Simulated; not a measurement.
Geometry optimisation, DFT PBE-D3(BJ), scalar-relativistic, plane waves, PAW.

Input:

```yaml
crystal:
  lattice:
    - [5.461657, 0.0, 0.0]
    - [1.604202, 5.220751, 0.0]
    - [0.0, 0.0, 18.804444]
  atoms:
    - { symbol: Ti, position: [0.0, 0.0, 0.05317892] }
    - { symbol: Ti, position: [0.38648219, 0.38648216, 0.11133153] }
    - { symbol: O, position: [0.1785187, 0.17851869, 0.12924253] }
    - { symbol: O, position: [0.05948217, 0.71348213, 0.11133153] }
    - { symbol: O, position: [0.59444568, 0.59444563, 0.09342052] }
    - { symbol: O, position: [0.71348222, 0.05948218, 0.11133153] }
    - { symbol: Ti, position: [0.77296439, 0.77296431, 0.16948414] }
    - { symbol: Ti, position: [0.15944656, 0.15944655, 0.22763674] }
    - { symbol: O, position: [0.95148309, 0.951483, 0.24554775] }
    - { symbol: O, position: [0.83244659, 0.48644652, 0.22763674] }
    - { symbol: O, position: [0.36741005, 0.36741002, 0.20972574] }
    - { symbol: O, position: [0.48644656, 0.8324465, 0.22763674] }
    - { symbol: Ti, position: [0.54592876, 0.5459287, 0.28578935] }
    - { symbol: Ti, position: [0.93241095, 0.93241086, 0.34394196] }
    - { symbol: O, position: [0.72444746, 0.72444739, 0.36185296] }
    - { symbol: O, position: [0.60541095, 0.25941091, 0.34394196] }
    - { symbol: O, position: [0.14037442, 0.14037441, 0.32603096] }
    - { symbol: O, position: [0.25941093, 0.60541089, 0.34394196] }
    - { symbol: Cl, position: [0.93241096, 0.4324109, 0.38684706] }
    - { symbol: Cl, position: [0.75408981, -0.02791023, 0.47778301] }
basis:
  ecutwfc: 420.0
kpoints:
  mp_grid: { grid: [2, 2, 1] }
hamiltonian:
  xc: pbe
  dispersion: d3bj
  pseudopotentials: { kind: paw, paw: { folder: soft_1 } }
scf:
  occupations: { method: gaussian, width: 0.02 }
  lower_state_search: "off"
relax:
  f_tol: 0.03
  max_steps: 60
  adjacent_minimum: "off"
  constraints: [{ sites: [0, 1, 2, 3, 4, 5] }]
output:
  write_density: true
  write_potential: true
  elf: true
  volumetric_format: npy
```

Run as:

```bash
$ dft run input.yaml --threads 2 --pin off --max-ram 5120MiB --backend cpu --events-out ev --progress --plain --runs-dir out
```

Task: Where does it end, and by what steps?

Result: The run converged. Limits of this set-up: coarse k mesh, thin slab, slab without dipole correction. After 21 steps the energy has fallen by 7.111 eV; Cl19 moved furthest, 2.09 Å.

| step | energy less start (eV) | largest force component (eV/Å) | accepted |
| --- | --- | --- | --- |
| 0 | 0.0000 | 3.883 | yes |
| 1 | -2.8848 | 3.065 | yes |
| 2 | -5.0370 | 1.544 | yes |
| 3 | -5.7849 | 0.945 | yes |
| 4 | -6.2327 | 0.705 | yes |
| 5 | -6.5666 | 0.713 | yes |
| 6 | -6.7686 | 0.550 | yes |
| 7 | -6.9263 | 0.280 | yes |
| 8 | -7.0001 | 0.155 | yes |
| 9 | -6.9995 | 0.491 | no |
| 10 | -7.0185 | 0.080 | yes |
| 11 | -7.0285 | 0.103 | yes |
| 12 | -7.0402 | 0.117 | yes |
| 13 | -7.0628 | 0.177 | yes |
| 14 | -7.0866 | 0.340 | yes |
| 15 | -7.0974 | 0.432 | yes |
| 16 | -7.1042 | 0.163 | yes |
| 17 | -7.1060 | 0.186 | yes |
| 18 | -7.1107 | 0.042 | yes |
| 19 | -7.1098 | 0.065 | no |
| 20 | -7.1105 | 0.058 | no |
| 21 | -7.1111 | 0.014 | yes |

```xyz
20
Lattice="5.4617 0.0000 0.0000 1.6042 5.2208 0.0000 0.0000 0.0000 18.8044" Properties=species:S:1:pos:R:3
Ti 0.000 0.000 1.000
Ti 2.731 2.018 2.094
O 1.261 0.932 2.430
O 1.469 3.725 2.094
O 4.200 3.103 1.757
O 3.992 0.311 2.094
Ti 5.289 3.907 3.399
Ti 1.009 0.745 4.492
O 6.612 4.882 4.441
O 5.416 2.398 4.366
O 2.754 2.036 3.889
O 3.885 4.474 4.365
Ti 3.625 2.676 5.618
Ti 6.701 4.948 6.781
O 4.906 3.624 6.954
O 3.836 1.081 6.386
O 1.044 0.769 6.278
O 2.161 3.346 6.388
Cl 4.410 3.255 8.492
Cl 5.438 -0.019 9.008
```

Run time: 87 s on 2 threads of AMD EPYC 9R45 96-Core Processor (Zen 5), on a shared host, peak memory 1.1 GiB.
